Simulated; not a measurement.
# Nb3C: a trial structure relaxed, part 2 of 2

Where does this trial cell of Nb3C go when cell and atoms are let free?

DFT PBE, scalar-relativistic, plane waves, PAW.

## Step 6: Full relaxation

The end of the coarse run is made exact in the group found at a tolerance of 0.06 Å and reduced to its primitive cell.

The input, input.yaml:

```yaml
crystal:
  lattice:
    - [0.0, 3.1005249282, 3.1005249282]
    - [3.1005249282, 0.0, 3.1005249282]
    - [3.1005249282, 3.1005249282, 0.0]
  atoms:
    - { symbol: Nb, position: [0.0, 0.0, 0.0] }
    - { symbol: Nb, position: [0.25, 0.25, 0.25] }
    - { symbol: Nb, position: [0.75, 0.75, 0.75] }
    - { symbol: C, position: [0.5, 0.5, 0.5] }
basis:
  ecutwfc: 420
kpoints:
  mp_grid: { grid: [14, 14, 14] }
hamiltonian:
  xc: pbe
scf:
  occupations: { method: gaussian, width: 0.1 }
output:
  forces: true
  stress: true
  eigenvalues: true
relax:
  adjacent_minimum: "off"
  f_tol: 0.01
  max_steps: 80
  cell: { stress_tol: 0.05 }
```

The run is started by

```console
dft run input.yaml --threads 1 --pin off --max-ram 2560MiB --backend cpu --events-out ev --progress --plain --runs-dir out
```

The program printed:

```text
Warning: RAYON_NUM_THREADS=1 ignored (pool sized by the plan → 1); use --threads N
Engine: dft, aarch64-unknown-linux-gnu
Pseudopotentials: kind: paw
Pseudopotential: Nb, paw, valence charge 13, recommended cutoff 420 eV (normal), Nb.paw
Pseudopotential: C, paw, valence charge 4, recommended cutoff 420 eV (normal), C.paw
Functional definition: PBE
  parameter kappa = 0.804
  parameter beta = 0.06672455060314922
  exchange = pbe_x(kappa = kappa, mu = beta*pi^2/3)
  correlation = pbe_c(beta = beta)
Crystal: 4 atoms, lattice volume = 59.612 Å³
Basis set: ecut = 420 eV, 1211 PW (Γ), exchange–correlation on 60×60×60 points (8 copies of the dense FFT grid, shifted against one another)
Bands: 26, of which v1, the nominal top of the filled ones, is band 22 counted from 1 (21 counted from 0)
Symmetry: 48 space group operations
Space group: Fm-3m (ITA 225), of the structure as read, at distance tolerance 3.9e-5 Å
k-points: 104 of 2744
Non-local potential: Nb, projectors of the file, l = 0: 3, l = 1: 2, l = 2: 2, l = 3: 1
Non-local potential: C, projectors of the file, l = 0: 2, l = 1: 2, l = 2: 1
PAW form: soft (Blöchl's): semilocal exchange-correlation on the pseudo side does not see the compensation charge
PAW one-centre angular grid: Nb, 590 points (default); XC on 64 Gauss nodes
PAW one-centre angular grid: C, 110 points (default); XC on 64 Gauss nodes
Initial density: superposition of atomic densities (neutral atoms: chi_scale 0, normalization atom), corrected by the library's trained network
Initial wavefunctions: pseudopotential atomic-orbital guess
Functional: x = pbe(κ = 0.804, μ = 0.2195149727645171), c = pbe(β = 0.06672455060314922)
SCF iter   1: F=—  HF=-13903.912204 eV  |F-HF|=—  |Δ(HF+E_count)|=         —  Δρ=6.52e-3  dr2=2.45e-2  ethr=1.77e-3  ⟨swp⟩=4.5  Hψ=10981  notcnv=0
preconditioner: auto → Kerker (q_TF=auto, 2.584 Å⁻¹)  [metal: Δε(μ)=0.023 eV  Ē_g=4.655 eV  σ=0.100 eV  W_gap=0.13  n_scr=14 (ndim 8)  ℏωp=21.0 eV  f_vac=0.000  D(μ)=2.97/eV (n_scr^D=26)]
SCF iter   2: F=—  HF=-13903.909804 eV  |F-HF|=—  |Δ(HF+E_count)|=   2.40e-3  Δρ=3.41e-3  dr2=4.71e-3  ethr=5.70e-5  ⟨swp⟩=1.0  Hψ=3536  notcnv=0
SCF iter   3: F=—  HF=-13903.909928 eV  |F-HF|=—  |Δ(HF+E_count)|=   1.24e-4  Δρ=7.08e-4  dr2=1.49e-4  ethr=1.10e-5  ⟨swp⟩=2.0  Hψ=3526  notcnv=0
SCF iter   4: F=—  HF=-13903.909958 eV  |F-HF|=—  |Δ(HF+E_count)|=   3.07e-5  Δρ=1.07e-4  dr2=6.07e-6  ethr=3.46e-7  ⟨swp⟩=2.3  Hψ=3574  notcnv=0
SCF iter   5: F=—  HF=-13903.909955 eV  |F-HF|=—  |Δ(HF+E_count)|=   3.03e-6  Δρ=2.41e-5  dr2=2.68e-7  ethr=1.41e-8  ⟨swp⟩=2.0  Hψ=3437  notcnv=0
SCF iter   6: F=-13903.909955 eV  HF=-13903.909955 eV  |F-HF|=4.03e-9  |Δ(HF+E_count)|=   1.08e-8  Δρ=4.17e-6  dr2=9.50e-9  ethr=2.33e-10  ⟨swp⟩=4.6  Hψ=8926  notcnv=0
SCF 1 converged in 6 iterations: F = -13903.909955 eV  dr2 = 9.50e-9
relax step   1: F+E_penalty+E_count = -13903.90995518 eV  Δ(F+E_penalty+E_count) = +0.000e0 eV  max|allowed force component| = 6.245e-17 eV/Å  Δτ_max = 0.0000 Å  P = -0.569 GPa  Ω = 59.612 Å³  (6 SCF iters, dr2 threshold 1.00e-7 eV, accepted)
Crystal: 4 atoms, lattice volume = 59.149 Å³
Basis set: ecut = 420 eV, 1139 PW (Γ), exchange–correlation on 60×60×60 points (8 copies of the dense FFT grid, shifted against one another)
Initial density: handed on by an earlier stage of this run
Initial wavefunctions: those handed on with the density
iter 1 solved again at ethr=4.66e-7 eV; its pass at ethr=3.10e-3 eV (dr2=2.00e-4 eV) is discarded
SCF iter   1: F=—  HF=-13903.909940 eV  |F-HF|=—  |Δ(HF+E_count)|=         —  Δρ=4.87e-4  dr2=1.81e-4  ethr=4.66e-7  ⟨swp⟩=2.0  Hψ=14810  notcnv=0
preconditioner: auto → Kerker (q_TF=auto, 2.587 Å⁻¹)  [metal: Δε(μ)=0.028 eV  Ē_g=4.680 eV  σ=0.100 eV  W_gap=0.16  n_scr=14 (ndim 8)  ℏωp=21.0 eV  f_vac=0.000  D(μ)=2.86/eV (n_scr^D=26)]
SCF iter   2: F=—  HF=-13903.909924 eV  |F-HF|=—  |Δ(HF+E_count)|=   1.56e-5  Δρ=2.31e-4  dr2=2.71e-5  ethr=4.22e-7  ⟨swp⟩=2.0  Hψ=3148  notcnv=0
SCF iter   3: F=—  HF=-13903.909925 eV  |F-HF|=—  |Δ(HF+E_count)|=   2.76e-7  Δρ=5.74e-5  dr2=9.05e-7  ethr=6.30e-8  ⟨swp⟩=2.0  Hψ=3535  notcnv=0
iter 4 did not close the SCF: its close was put off for the readings that it lacked (scf_convergence_deferred on its scf_iter line)
SCF iter   4: F=-13903.909925 eV  HF=-13903.909925 eV  |F-HF|=2.26e-9  |Δ(HF+E_count)|=   2.85e-7  Δρ=7.74e-6  dr2=2.16e-8  ethr=2.11e-9  ⟨swp⟩=2.9  Hψ=5169  notcnv=0
iter 5 did not close the SCF: its close was put off for the readings that it lacked (scf_convergence_deferred on its scf_iter line)
SCF iter   5: F=-13903.909925 eV  HF=-13903.909925 eV  |F-HF|=2.04e-10  |Δ(HF+E_count)|=   6.50e-9  Δρ=1.03e-6  dr2=6.19e-10  ethr=5.03e-11  ⟨swp⟩=2.7  Hψ=4602  notcnv=0
SCF iter   6: F=-13903.909925 eV  HF=-13903.909925 eV  |F-HF|=0.00e0  |Δ(HF+E_count)|=  4.73e-11  Δρ=2.76e-7  dr2=2.99e-11  ethr=1.44e-12  ⟨swp⟩=1.0  Hψ=6690  notcnv=0
SCF 2 converged in 6 iterations: F = -13903.909925 eV  dr2 = 2.99e-11
relax step   2: F+E_penalty+E_count = -13903.90992493 eV  Δ(F+E_penalty+E_count) = +3.026e-5 eV  max|allowed force component| = 2.776e-16 eV/Å  Δτ_max = 0.0000 Å  P = +0.819 GPa  Ω = 59.149 Å³  energy of the carried Pulay correction = +3.131e-4 eV  (6 SCF iters, dr2 threshold 4.00e-7 eV, rejected (line search))
Crystal: 4 atoms, lattice volume = 59.422 Å³
iter 1 solved again at ethr=1.67e-7 eV; its pass at ethr=3.10e-3 eV (dr2=7.17e-5 eV) is discarded
SCF iter   1: F=—  HF=-13903.910434 eV  |F-HF|=—  |Δ(HF+E_count)|=         —  Δρ=2.91e-4  dr2=6.53e-5  ethr=1.67e-7  ⟨swp⟩=2.0  Hψ=14683  notcnv=0
preconditioner: auto → Kerker (q_TF=auto, 2.585 Å⁻¹)  [metal: Δε(μ)=0.027 eV  Ē_g=4.660 eV  σ=0.100 eV  W_gap=0.15  n_scr=14 (ndim 8)  ℏωp=21.0 eV  f_vac=0.000  D(μ)=2.90/eV (n_scr^D=26)]
SCF iter   2: F=—  HF=-13903.910427 eV  |F-HF|=—  |Δ(HF+E_count)|=   7.38e-6  Δρ=1.38e-4  dr2=9.67e-6  ethr=1.52e-7  ⟨swp⟩=2.0  Hψ=3143  notcnv=0
SCF iter   3: F=—  HF=-13903.910428 eV  |F-HF|=—  |Δ(HF+E_count)|=   9.48e-7  Δρ=3.44e-5  dr2=3.28e-7  ethr=2.25e-8  ⟨swp⟩=2.0  Hψ=3542  notcnv=0
SCF iter   4: F=—  HF=-13903.910428 eV  |F-HF|=—  |Δ(HF+E_count)|=   3.86e-7  Δρ=4.72e-6  dr2=8.42e-9  ethr=7.63e-10  ⟨swp⟩=2.9  Hψ=5114  notcnv=0
SCF iter   5: F=—  HF=-13903.910428 eV  |F-HF|=—  |Δ(HF+E_count)|=   2.34e-9  Δρ=6.60e-7  dr2=2.85e-10  ethr=1.96e-11  ⟨swp⟩=2.1  Hψ=3810  notcnv=0
SCF iter   6: F=-13903.910428 eV  HF=-13903.910428 eV  |F-HF|=1.82e-12  |Δ(HF+E_count)|=  9.09e-12  Δρ=1.72e-7  dr2=1.19e-11  ethr=1.00e-12  ⟨swp⟩=4.0  Hψ=9169  notcnv=0
SCF 3 converged in 6 iterations: F = -13903.910428 eV  dr2 = 1.19e-11
relax step   3: F+E_penalty+E_count = -13903.91042754 eV  Δ(F+E_penalty+E_count) = -4.724e-4 eV  max|allowed force component| = 1.665e-16 eV/Å  Δτ_max = 0.0000 Å  P = -0.007 GPa  Ω = 59.422 Å³  energy of the carried Pulay correction = +1.286e-4 eV  (6 SCF iters, accepted)
Initial wavefunctions: pseudopotential atomic-orbital guess (no wavefunctions were taken with the density)
iter 1 solved again at ethr=3.07e-9 eV; its pass at ethr=3.10e-3 eV (dr2=1.32e-6 eV) is discarded
SCF iter   1: F=—  HF=-13903.910310 eV  |F-HF|=—  |Δ(HF+E_count)|=         —  Δρ=8.03e-6  dr2=7.79e-9  ethr=3.07e-9  ⟨swp⟩=3.6  Hψ=19650  notcnv=0
SCF iter   2: F=—  HF=-13903.910308 eV  |F-HF|=—  |Δ(HF+E_count)|=   1.59e-6  Δρ=4.20e-6  dr2=1.46e-9  ethr=1.81e-11  ⟨swp⟩=2.0  Hψ=3559  notcnv=0
SCF iter   3: F=—  HF=-13903.910308 eV  |F-HF|=—  |Δ(HF+E_count)|=   3.59e-9  Δρ=6.12e-7  dr2=4.53e-11  ethr=3.39e-12  ⟨swp⟩=2.1  Hψ=3888  notcnv=0
iter 4 did not close the SCF: its close was put off for the readings that it lacked (scf_convergence_deferred on its scf_iter line)
SCF iter   4: F=-13903.910308 eV  HF=-13903.910308 eV  |F-HF|=0.00e0  |Δ(HF+E_count)|=  7.82e-11  Δρ=3.20e-8  dr2=3.49e-13  ethr=1.00e-12  ⟨swp⟩=1.0  Hψ=2704  notcnv=0
iter 5 did not close the SCF: its close was put off for the readings that it lacked (scf_convergence_deferred on its scf_iter line)
SCF iter   5: F=-13903.910308 eV  HF=-13903.910308 eV  |F-HF|=3.64e-12  |Δ(HF+E_count)|=  1.82e-12  Δρ=1.06e-8  dr2=6.59e-14  ethr=1.00e-12  ⟨swp⟩=1.0  Hψ=2704  notcnv=0
iter 6 did not close the SCF: its close was put off for the readings that it lacked (scf_convergence_deferred on its scf_iter line)
SCF iter   6: F=-13903.910308 eV  HF=-13903.910308 eV  |F-HF|=3.64e-12  |Δ(HF+E_count)|=    0.00e0  Δρ=3.20e-9  dr2=8.41e-15  ethr=1.00e-12  ⟨swp⟩=1.0  Hψ=2704  notcnv=0
iter 7 did not close the SCF: its close was put off for the readings that it lacked (scf_convergence_deferred on its scf_iter line)
SCF iter   7: F=-13903.910308 eV  HF=-13903.910308 eV  |F-HF|=0.00e0  |Δ(HF+E_count)|=  1.82e-12  Δρ=7.50e-10  dr2=3.42e-16  ethr=1.00e-12  ⟨swp⟩=1.0  Hψ=2704  notcnv=0
SCF iter   8: F=-13903.910308 eV  HF=-13903.910308 eV  |F-HF|=0.00e0  |Δ(HF+E_count)|=  5.46e-12  Δρ=2.14e-10  dr2=2.61e-17  ethr=1.00e-12  ⟨swp⟩=1.0  Hψ=5824  notcnv=0
SCF 4 converged in 8 iterations: F = -13903.910308 eV  dr2 = 2.61e-17
relax step   4: F+E_penalty+E_count = -13903.91030825 eV  Δ(F+E_penalty+E_count) = +1.193e-4 eV  max|allowed force component| = 1.943e-16 eV/Å  Δτ_max = 0.0000 Å  P = -0.009 GPa  Ω = 59.422 Å³  stress off target by 8.86e-3 GPa  SCF on the basis re-selected at this cell (its energy is not comparable with the rows above)  (8 SCF iters)
basis re-selected at this cell: Δ(F+E_penalty+E_count) = +1.193e-4 eV, ΔP = -0.002 GPa vs the last step (what re-selecting the basis moved, of the pressure what is left beyond the Pulay correction that the steps carried, after the strain that the cell walked since its last selection, with what the two solves' SCF thresholds leave and, on support functions, any second-order correction that the steps lacked; it is no measure of the basis error at this ecutwfc). This SCF's stress stands 8.86e-3 GPa from its target on what of the cell is left free (relax.cell.stress_tol is 5.00e-2 GPa) and its largest allowed force component is 1.94e-16 eV/Å (relax.f_tol is 1.00e-2 eV/Å): within both
SCF converged after 8 iterations
Free energy (F): -13903.910308 eV
Harris-Foulkes:  -13903.910308 eV  (|F-HF|=0.00e0)
Internal energy: -13903.895814 eV  (E = F + TS)
E sigma→0 (E₀):  -13903.903061 eV
Entropy (-TS):   -0.014494 eV (-3.623 meV/atom)
Fermi energy:    17.934132 eV
--- Per-component energies (eV) ---
  E_band       = -171.993864
  E_kinetic    = 1271.959719
  E_local      = -2196.399477  (includes V_loc(G=0)·N_el)
  E_nonlocal   = 390.472006
  E_hartree    = 694.879839
  E_xc         = -574.181602
  E_vxc        = -697.983678  (∫ρ·V_xc dr)
  E_paw        = -9319.743514  (= ΣΔE_a)
  E_vpaw       = -329.802134  (= ΣTr[D̂ρ^β])
  E_aug_tail   = 0.000021  (compensation charges beyond the density's cutoff)
  E_ewald      = -4170.882806
  E_smearing   = -0.014494  (= −TS)
  E_closure    = 0.000000  (closes the sum)
  Σ components = -13903.910308   (vs F -13903.910308, Δ=0.00e0)
--- Forces (eV/Å), atoms counted from 1 ---
  atom   1  Nb    -0.00000000     0.00000000     0.00000000
  atom   2  Nb     0.00000000     0.00000000     0.00000000
  atom   3  Nb    -0.00000000    -0.00000000    -0.00000000
  atom   4  C      0.00000000    -0.00000000    -0.00000000
  max |Σ_I F_I| component: 5.55e-17 eV/Å
--- Stress (GPa, compression-positive) ---
       -0.008856       0.000000       0.000000
        0.000000      -0.008856       0.000000
        0.000000       0.000000      -0.008856
  P = ⅓ Tr σ = -0.0089 GPa (-0.089 kbar)
--- Band table (eV; the first three rows and the last of 104) ---
  k-point 0: bands = ["-36.9702", "-36.7261", "-36.0658", "-13.1779", "-13.1779", "-13.1779", "-13.1410", "-13.1410", "-13.1410", "-12.0249", "-12.0249", "-12.0249", "6.9638", "13.9102", "13.9102", "13.9102", "14.0327", "14.0327", "16.6635", "17.1125", "17.1125", "17.1125", "20.9988", "20.9988", "20.9988", "21.1961"]
  k-point 1: bands = ["-36.9652", "-36.7277", "-36.0696", "-13.2578", "-13.2183", "-13.2183", "-13.1039", "-13.1039", "-13.0496", "-12.0371", "-12.0212", "-12.0212", "7.0041", "13.7260", "13.7260", "13.7827", "14.3065", "14.3065", "16.8562", "17.0820", "17.0820", "17.1469", "20.2714", "20.6487", "20.6487", "21.3854"]
  k-point 2: bands = ["-36.9507", "-36.7325", "-36.0805", "-13.3302", "-13.2720", "-13.2720", "-13.0595", "-13.0595", "-12.9481", "-12.0677", "-12.0108", "-12.0108", "7.1154", "13.5372", "13.5824", "13.5824", "14.7080", "14.7080", "16.8527", "17.0022", "17.0022", "17.6244", "19.5774", "20.1721", "20.1721", "21.3296"]
  k-point 103: bands = ["-36.7970", "-36.7869", "-36.1893", "-13.7258", "-13.4262", "-13.2410", "-13.2022", "-12.7038", "-12.6898", "-12.1006", "-12.0066", "-11.9013", "7.7029", "13.4087", "13.6047", "14.5466", "15.7239", "16.0947", "16.1343", "16.3358", "17.4103", "17.6133", "17.9422", "19.5236", "19.8267", "19.8768"]
--- Relaxed structure (3 steps of the walk, 2 accepted, 1 SCFs on fresh bases) ---
  F+E_penalty+E_count = -13903.91030825 eV   max|allowed force component| = 1.943e-16 eV/Å   (the final SCF, on the basis selected at the relaxed cell)
  cell:  # Å, volume = 59.4216 Å³
    - [-1.2738430082238973e-34, 3.0972158326897374, 3.0972158326897374]
    - [3.0972158326897374, -2.2929174148030154e-34, 3.0972158326897374]
    - [3.0972158326897374, 3.0972158326897374, -5.095372032895589e-35]
  atoms:
    - { symbol: Nb, position: [-1.812229582747638e-36, 1.6972275659902908e-35, 1.974748916319009e-35] }
    - { symbol: Nb, position: [0.25, 0.25, 0.25] }
    - { symbol: Nb, position: [0.75, 0.75, 0.75] }
    - { symbol: C, position: [0.5, 0.5, 0.5] }
```

It took 34 s on 1 thread of Arm Neoverse V1, shared host; peak memory 0.41 GiB.

Step by step:

```csv
step,E - E(step 1) (eV/cell),largest force component (eV/Å),pressure (GPa),volume (Å³)
1,0.0000,0.0000,-0.57,59.61
2,0.0000,0.0000,0.82,59.15
3,-0.0005,0.0000,-0.01,59.42
4,-0.0004,0.0000,-0.01,59.42
```

Step 1 is the start. Step 4 repeats the geometry before it on a plane-wave basis chosen anew for that cell, so its energy need not be comparable with the rows above. Step 2 was tried and not accepted.

Lengths and angles in the start's conventional setting:

|  | before | after | change |
| --- | --- | --- | --- |
| a (Å) | 6.201 | 6.194 | -0.1 % |
| b (Å) | 6.201 | 6.194 | -0.1 % |
| c (Å) | 6.201 | 6.194 | -0.1 % |
| volume (Å³/atom) | 14.90 | 14.86 | -0.3 % |
| shortest distance (Å) | 2.685 | 2.682 | -0.1 % |
| space group (0.01 Å) | Fm-3m | Fm-3m | same |

The run keeps the 48 symmetry operations of the start, so it could not have lowered the symmetry.

## Step 7: Variant: n_extra_bands 1

The input, input.yaml:

```yaml
crystal:
  lattice:
    - [0.0, 3.0972158327, 3.0972158327]
    - [3.0972158327, 0.0, 3.0972158327]
    - [3.0972158327, 3.0972158327, 0.0]
  atoms:
    - { symbol: Nb, position: [0.0, 0.0, 0.0] }
    - { symbol: Nb, position: [0.25, 0.25, 0.25] }
    - { symbol: Nb, position: [0.75, 0.75, 0.75] }
    - { symbol: C, position: [0.5, 0.5, 0.5] }
basis:
  ecutwfc: 420
kpoints:
  mp_grid: { grid: [14, 14, 14] }
hamiltonian:
  xc: pbe
scf:
  occupations: { method: gaussian, width: 0.1 }
  n_extra_bands: 1
output:
  forces: true
  eigenvalues: true
  stress: true
```

The run is started by

```console
dft run input.yaml --threads 1 --pin off --max-ram 2560MiB --backend cpu --events-out ev --progress --plain --runs-dir out
```

The program printed, shortened:

```text
Warning: RAYON_NUM_THREADS=1 ignored (pool sized by the plan → 1); use --threads N
scf.n_extra_bands = 1 over 22 filled bands (N_el = 43.0): the run solves 23 bands
[...]
[... 4 set-up lines as earlier in the session ...]
[...]
Crystal: 4 atoms, lattice volume = 59.422 Å³
Basis set: ecut = 420 eV, 1211 PW (Γ), exchange–correlation on 60×60×60 points (8 copies of the dense FFT grid, shifted against one another)
Bands: 23, of which v1, the nominal top of the filled ones, is band 22 counted from 1 (21 counted from 0)
[... 2 set-up lines as earlier in the session ...]
k-points: 104 of 2744
[...]
SCF iter   1: F=—  HF=-13903.912471 eV  |F-HF|=—  |Δ(HF+E_count)|=         —  Δρ=6.51e-3  dr2=2.42e-2  ethr=1.77e-3  ⟨swp⟩=4.0  Hψ=9989  notcnv=0
[...]
SCF iter   6: F=-13903.910308 eV  HF=-13903.910308 eV  |F-HF|=3.06e-8  |Δ(HF+E_count)|=   1.42e-7  Δρ=8.40e-6  dr2=5.21e-8  ethr=2.33e-10  ⟨swp⟩=2.8  Hψ=8934  notcnv=0
[...]
SCF converged after 6 iterations
Free energy (F): -13903.910308 eV
[...]
E sigma→0 (E₀):  -13903.903061 eV
Entropy (-TS):   -0.014494 eV (-3.624 meV/atom)
Fermi energy:    17.934172 eV
[...]
--- Forces (eV/Å), atoms counted from 1 ---
  atom   1  Nb    -0.00000000     0.00000000    -0.00000000
  atom   2  Nb     0.00000000    -0.00000000     0.00000000
  atom   3  Nb     0.00000000    -0.00000000     0.00000000
  atom   4  C      0.00000000    -0.00000000     0.00000000
[...]
--- Stress (GPa, compression-positive) ---
       -0.008770      -0.000000       0.000000
       -0.000000      -0.008770      -0.000000
        0.000000       0.000000      -0.008770
  P = ⅓ Tr σ = -0.0088 GPa (-0.088 kbar)
--- Band table (eV; the first three rows and the last of 104) ---
[... band rows left out ...]
[...]
```

It took 8.2 s on 1 thread of Arm Neoverse V1, shared host; peak memory 0.38 GiB.

```tsv
run	ending	energy change	pressure (GPa)	gap (eV)	force (eV/Å)	cycles	time
step 6	converged	0	0.0	0.00	0.00	-	34 s
variant	converged	0.0 meV/atom	0.0	0.00	0.00	6	8.2 s
```

Same state: the changed band count leaves the energy within 0.5 meV/atom.

## Step 8: What came out

What follows sums up all 2 parts. Changes of volume or cell count from the first structure of part 1.

| quantity | value |
| --- | --- |
| symmetry at the end (tolerance 0.05 Å) | space group Fm-3m (No. 225) |
| conventional cell | a = 6.194 Å, b = 6.194 Å, c = 6.194 Å, α = 90.00°, β = 90.00°, γ = 90.00° |
| volume | 14.86 Å³/atom |
| energy over the elements | +0.97 eV/atom |
| gap on the mesh | none (metal) |

In words: The space group Fm-3m (No. 225) is kept, and the volume per atom shrinks by 13.8 % from the first guess. The formation energy is positive, so the separate elements lie lower. No finished test with a distortion of lower symmetry is shown, so the end may be a saddle point. Other magnetic orders were not searched.
